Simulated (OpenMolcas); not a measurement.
**[VH4O5]2− ([VO(OH)4]2-): a chain of runs**

Wanted: a series of 11 runs (ROHF/ANO-RCC-MB, CASSCF(5,7)/ANO-RCC-VDZP, CASPT2[IPEA 0](5,7)/ANO-RCC-VDZP, SC-NEVPT2(5,7)/ANO-RCC-VDZP, MC-PDFT[ftrevPBE](5,7)/ANO-RCC-VDZP, CASPT2(5,7)/ANO-RCC-VDZP) of H4O5V. 

The results are computed with OpenMolcas 26.06.

1 further run of the same task is left out (it didn't finish).

### Step 1. The system as given

[VH4O5]2− has 10 atoms, charge -2, and is taken as a doublet. SMILES: `[O]=[V-2]([OH])([OH])([OH])[OH]`. The shape comes from GFN2-xTB, which is rough for such elements, and wasn't checked as a minimum. This is one conformer, not always the lowest.

Bond lengths: V1–O2 1.553 Å, V1–O3 2.161 Å, V1–O5 1.904 Å, V1–O7 1.933 Å, V1–O9 1.926 Å, O3–H4 0.964 Å, O5–H6 0.968 Å, O7–H8 0.965 Å, O9–H10 0.966 Å. Some angles: O2–V1–O3 98.5°, O2–V1–O5 113.8°, O2–V1–O7 106.0°, O2–V1–O9 111.8°, O3–V1–O5 83.0°, O3–V1–O7 155.4°, O3–V1–O9 83.9°, O5–V1–O7 88.6°, O5–V1–O9 133.9°, O7–V1–O9 85.4°.

### Step 2. The energy at ROHF/ANO-RCC-MB (DKH2) (run 1)

Input file mol.xyz:

```xyz
10

V     -0.222680     0.130250     0.301280
O      0.133150     0.109790     1.812990
O      1.777470    -0.034340    -0.500980
H      2.299970    -0.022370     0.308930
O     -0.145100     1.863390    -0.484260
H      0.768460     1.934130    -0.795150
O     -2.150630     0.227290     0.207470
H     -2.492100    -0.674610     0.238960
O     -0.432070    -1.647990    -0.407880
H      0.463520    -1.885530    -0.681370
```

Input file step1.input:

```
&GATEWAY
Coord = mol.xyz
Basis = ANO-RCC-MB
Group = NoSym
&SEWARD
&SCF
UHF
Charge = -2
Spin = 2
PrOrbitals = 1
&RASSCF
FileOrb = $Project.UnaOrb
Spin = 2
Nactel = 1 0 0
Inactive = 34
Ras2 = 1
OutOrbitals = Canonical
OrbListing = Nothing
```

Run with:

```sh
$ export MOLCAS_MEM=1860
$ pymolcas step1.input > step1.log
```

What it wrote:

```text
--- Start Module: gateway ---
[...]
--- Stop Module: gateway /rc=_RC_ALL_IS_WELL_ ---
[...]
      Basis functions           47
[...]
--- Start Module: scf ---
[...]
       Convergence after  25 Iterations
[...]
::    Total SCF energy                              -1324.7446985928
[...]
      Total spin, S                                     0.5408190327
[...]
--- Stop Module: scf /rc=_RC_ALL_IS_WELL_ ---
[...]
--- Start Module: rasscf ---
[...]
      Number of active orbitals                  1
[...]
      Spin quantum number                      0.5
[...]
      Active orbitals                            1
[...]
      Number of CSFs                             1
[...]
      Number of root(s) required                 1
[...]
      Convergence after 12 iterations
[...]
      printout of CI-coefficients larger than  0.05 for root  1
      energy=   -1324.741725
      conf/sym  1     Coeff  Weight
             1  u   1.00000 1.00000
      Natural orbitals and occupation numbers for root  1
      sym 1:   1.000000
      ************************************************************************************************************************
      *                                                    Final results                                                     *
[...]
::    RASSCF root number  1 Total energy:  -1324.74172535
[...]
      Total electronic charge=   69.000000
      Total            charge=   -2.000000
[...]
      Dipole Moment (debye):
      Origin of the operator (angstrom)=   -0.1732    0.1057    0.1812
                   X=  1.3054E+00               Y= -1.0907E+00               Z=  4.5804E-01           Total=  1.7617E+00
      Center of Charge (angstrom)
[...]
--- Stop Module: rasscf /rc=_RC_ALL_IS_WELL_ ---
[...]
```

Run time: 12 s. Hardware: 1 thread of AMD EPYC 7B13 (Zen 3), shared host; peak memory 0.41 GiB.

### Step 3. The vertical excitations at CASSCF(5,7)/ANO-RCC-VDZP (DKH2, RICD fitting, 5 states averaged) (run 2)

mol.xyz is that of step 2.

Input file step2.input:

```
* H4O5V CASSCF

&GATEWAY
 Coord = mol.xyz
 Basis = ANO-RCC-MB
 Group = NoSym

&SEWARD

&RASSCF
 FileOrb = $CurrDir/step1.RasOrb
 Alter = 3
 1 24 33
 1 25 34
 1 39 40
 Spin = 2
 Nactel = 5 0 0
 Inactive = 32
 Ras2 = 7
 CIRoot = 5 5 1
 OrbListing = Nothing
>>> COPY $Project.RunFile RUNFIL1
>>> COPY $Project.RasOrb INPORB

&GATEWAY
 Coord = mol.xyz
 Basis = ANO-RCC-VDZP
 Group = NoSym
 RICD

&SEWARD
>>> COPY $Project.RunFile RUNFIL2

&EXPBAS

&RASSCF
 FileOrb = $Project.ExpOrb
 Spin = 2
 Nactel = 5 0 0
 Inactive = 32
 Ras2 = 7
 CIRoot = 5 5 1
 OrbListing = Nothing
 OrbAppear = Compact
```

Run with:

```sh
$ export MOLCAS_MEM=1860
$ pymolcas step2.input > step2.log
```

What it wrote:

```text
[...]
      Basis functions           47
[...]
      Number of active orbitals                  7
[...]
      Spin quantum number                      0.5
[...]
      Active orbitals                            7
[...]
      Number of CSFs                           490
[...]
      Number of root(s) required                 5
[...]
      Convergence after 33 iterations
[...]
      Natural orbitals and occupation numbers for root  1
      sym 1:   1.894189   1.913477   0.998336   0.105660   0.001174   0.086410   0.000754
      Natural orbitals and occupation numbers for root  2
      sym 1:   1.927043   1.880199   0.011407   1.016490   0.001077   0.120027   0.043756
      Natural orbitals and occupation numbers for root  3
      sym 1:   1.881347   1.914132   0.008887   0.076469   0.001224   0.118918   0.999024
[...]
::    RASSCF root number  1 Total energy:  -1324.82548550
::    RASSCF root number  2 Total energy:  -1324.73591274
[...]
      Basis functions          124
[...]
      Convergence after 36 iterations
[...]
      Natural orbitals and occupation numbers for root  2
      sym 1:   1.904250   1.917932   0.005076   0.095732   0.079250   0.995515   0.002246
      Natural orbitals and occupation numbers for root  3
      sym 1:   1.909324   1.917942   0.004279   0.080149   0.089304   0.997281   0.001721
      Natural orbitals and occupation numbers for root  4
      sym 1:   1.941609   1.894240   0.017622   1.014947   0.098338   0.010182   0.023062
      Natural orbitals and occupation numbers for root  5
      sym 1:   1.827456   1.936423   0.073593   0.130445   0.979004   0.042905   0.010173
[...]
::    RASSCF root number  2 Total energy:  -1325.19822402
::    RASSCF root number  3 Total energy:  -1325.19410594
::    RASSCF root number  4 Total energy:  -1325.16620388
::    RASSCF root number  5 Total energy:  -1325.09887507
[...]
```

It took 58 s on 1 thread of AMD EPYC 7B13 (Zen 3), shared host; peak memory 0.41 GiB.

The roots found:

```tsv
excited state	energy (eV)
1	1.870
2	1.982
3	2.742
4	4.574
```

Runs 3 to 9 aren't shown in full; the table further down has their settings and results.

### Step 4. A single-point energy at SC-NEVPT2(5,7)/ANO-RCC-VDZP (DKH2, RICD fitting, pt2 variant SC-NEVPT2) (run 10)

mol.xyz is that of step 3.

Input file step10.inp:

```
* H4O5V NEVPT2

&GATEWAY
 Coord
 mol.xyz
 Basis
 ANO-RCC-VDZP
 Group
 NoSym
 RICD

&SEWARD

&RASSCF
 FileOrb
 $CurrDir/step2.RasOrb
 Spin
 2
 Nactel
 5 0 0
 Inactive
 32
 Ras2
 7
 OrbListing
 Nothing
 OrbAppear
 Compact

&CASPT2
 SC-NEVPT2
```

Run with:

```sh
$ export MOLCAS_MEM=1860
$ pymolcas step10.inp > step10.log
```

What it wrote:

```text
--- Start Module: gateway ---
[...]
      Basis functions          124
[...]
      Number of active orbitals                  7
[...]
      Spin quantum number                      0.5
[...]
      Active orbitals                            7
[...]
      Number of CSFs                           490
[...]
      Number of root(s) required                 1
[...]
      Convergence after 49 iterations
[...]
      printout of CI-coefficients larger than  0.05 for root  1
      energy=   -1325.293882
      conf/sym  1111111     Coeff  Weight
             1  22u0000   0.96060 0.92275
             6  u2du000   0.05962 0.00355
            17  02u2000   0.12132 0.01472
            24  2ud0u00   0.05653 0.00320
            48  ududu00   0.05108 0.00261
            54  uuddu00   0.08193 0.00671
[...]
      Natural orbitals and occupation numbers for root  1
      sym 1:   1.920788   1.925544   1.000002   0.073300   0.069486   0.004865   0.006015
      ************************************************************************************************************************
      *                                                    Final results                                                     *
[...]
::    RASSCF root number  1 Total energy:  -1325.29388202
[...]
      Total electronic charge=   69.000000
      Total            charge=   -2.000000
[...]
      Dipole Moment (debye):
      Origin of the operator (angstrom)=   -0.1732    0.1057    0.1812
                   X=  1.7810E+00               Y= -1.2050E+00               Z=  1.7287E+00           Total=  2.7591E+00
      Center of Charge (angstrom)
[...]
      E2 (Variational):          -1.3331772412
[...]
      E2 (Variational):          -1.3304445595
      Total energy:           -1326.6243265799
[...]
      Reference weight:           0.72341
[...]
::    SC-NEVPT2 Root  1     Total energy:  -1326.62432658
[...]
```

Run time: 51 s. Hardware: 1 thread of AMD EPYC 7B13 (Zen 3), shared host; peak memory 0.18 GiB.

### Step 5. The excited states at CASPT2(5,7)/ANO-RCC-VDZP (DKH2, RICD fitting, fock type G2, ipea shift 0.25 Eh, pt2 variant RMS, real shift 0.3 Eh) (run 11)

mol.xyz is that of step 4.

Input file step11.inp:

```
* H4O5V CASPT2

&GATEWAY
  Coord
  mol.xyz
  Basis
  ANO-RCC-VDZP
  Group
  NoSym
  RICD

&SEWARD

&RASSCF
  FileOrb
  $CurrDir/step2.RasOrb
  Spin
  2
  Nactel
  5 0 0
  Inactive
  32
  Ras2
  7
  CIRoot
  5 5 1
  OrbListing
  Nothing
  OrbAppear
  Compact

&CASPT2
  RMultistate
  all
  IPEA
  0.25
  Shift
  0.3
  FockType
  G2
```

Run with:

```sh
$ export MOLCAS_MEM=1860
$ pymolcas step11.inp > step11.log
```

What it wrote:

```text
--- Start Module: gateway ---
[...]
      Basis functions          124
[...]
      Number of active orbitals                  7
[...]
      Spin quantum number                      0.5
[...]
      Active orbitals                            7
[...]
      Number of CSFs                           490
[...]
      Number of root(s) required                 5
[...]
      Convergence after  5 iterations
[...]
      Natural orbitals and occupation numbers for root  1
      sym 1:   1.912767   1.919368   0.998671   0.086156   0.080866   0.001478   0.000695
      Natural orbitals and occupation numbers for root  2
      sym 1:   1.904250   1.917934   0.005077   0.095731   0.079248   0.995514   0.002246
      Natural orbitals and occupation numbers for root  3
      sym 1:   1.909323   1.917944   0.004279   0.080148   0.089307   0.997280   0.001721
      Natural orbitals and occupation numbers for root  4
      sym 1:   1.941613   1.894243   0.017621   1.014948   0.098335   0.010181   0.023057
      Natural orbitals and occupation numbers for root  5
      sym 1:   1.827442   1.936417   0.073613   0.130447   0.978990   0.042917   0.010174
      ************************************************************************************************************************
      *                                                    Final results                                                     *
[...]
::    RASSCF root number  1 Total energy:  -1325.26696277
::    RASSCF root number  2 Total energy:  -1325.19822453
[...]
      Total electronic charge=   69.000000
      Total            charge=   -2.000000
[...]
::    RMS-CASPT2 Root  2     Total energy:  -1326.57313689
::    RMS-CASPT2 Root  3     Total energy:  -1326.56377244
::    RMS-CASPT2 Root  4     Total energy:  -1326.54845685
::    RMS-CASPT2 Root  5     Total energy:  -1326.49009533
[...]
```

Run time: 67 s. Hardware: 1 thread of AMD EPYC 7B13 (Zen 3), shared host; peak memory 0.18 GiB.

The roots found:

```tsv
excited state	energy (eV)
1	1.744
2	1.999
3	2.415
4	4.004
```

### Step 6. All runs side by side

```tsv
run	level	integral approximation	task	partner	energy (Eh)	wall time
1	ROHF/ANO-RCC-MB (DKH2)	none	energy	base	-1324.741725	12 s
2	CASSCF(5,7)/ANO-RCC-VDZP (DKH2, RICD fitting, 5 states averaged)	RICD	excited	base	-1325.266962	58 s
3	CASSCF(5,7)/ANO-RCC-VDZP (DKH2, RICD fitting, multiplet size 2, 5 states averaged)	RICD	magnetism	base	-1325.266963	23 s
4	CASPT2[IPEA 0](5,7)/ANO-RCC-VDZP (DKH2, RICD fitting, ipea shift 0 Eh, multiplet size 2, pt2 variant XMS, 5 states averaged)	RICD	magnetism	base	-1326.658985	62 s
5	SC-NEVPT2(5,7)/ANO-RCC-VDZP (DKH2, RICD fitting, pt2 variant QD-SC-NEVPT2, 5 states averaged)	RICD	excited	base	-1326.626254	41 s
6	MC-PDFT[ftrevPBE](5,7)/ANO-RCC-VDZP (DKH2, RICD fitting, 5 states averaged)	RICD	excited	base	-1328.310328	33 s
7	CASPT2[IPEA 0](5,7)/ANO-RCC-VDZP (DKH2, RICD fitting, ipea shift 0 Eh, pt2 variant SS)	RICD	energy	other spin	-1326.448520	71 s
8	SC-NEVPT2(5,7)/ANO-RCC-VDZP (DKH2, RICD fitting, pt2 variant SC-NEVPT2)	RICD	energy	other spin	-1326.413849	65 s
9	CASPT2[IPEA 0](5,7)/ANO-RCC-VDZP (DKH2, RICD fitting, ipea shift 0 Eh, pt2 variant SS)	RICD	energy	base	-1326.642281	59 s
10	SC-NEVPT2(5,7)/ANO-RCC-VDZP (DKH2, RICD fitting, pt2 variant SC-NEVPT2)	RICD	energy	base	-1326.624327	51 s
11	CASPT2(5,7)/ANO-RCC-VDZP (DKH2, RICD fitting, fock type G2, ipea shift 0.25 Eh, pt2 variant RMS, real shift 0.3 Eh)	RICD	excited	base	-1326.637224	67 s
```

### Step 7. Summary of results

| quantity | value |
| --- | --- |
| run 11, CASPT2(5,7)/ANO-RCC-VDZP: energy of the lowest of 5 roots | -1326.63722 Eh |
| run 11, CASPT2(5,7)/ANO-RCC-VDZP: lowest excitation energy within this active space | 1.74 eV |

What this shows: In run 1 the basis is minimal, so the values are rough. All runs together took 9 min, the longest 71 s.
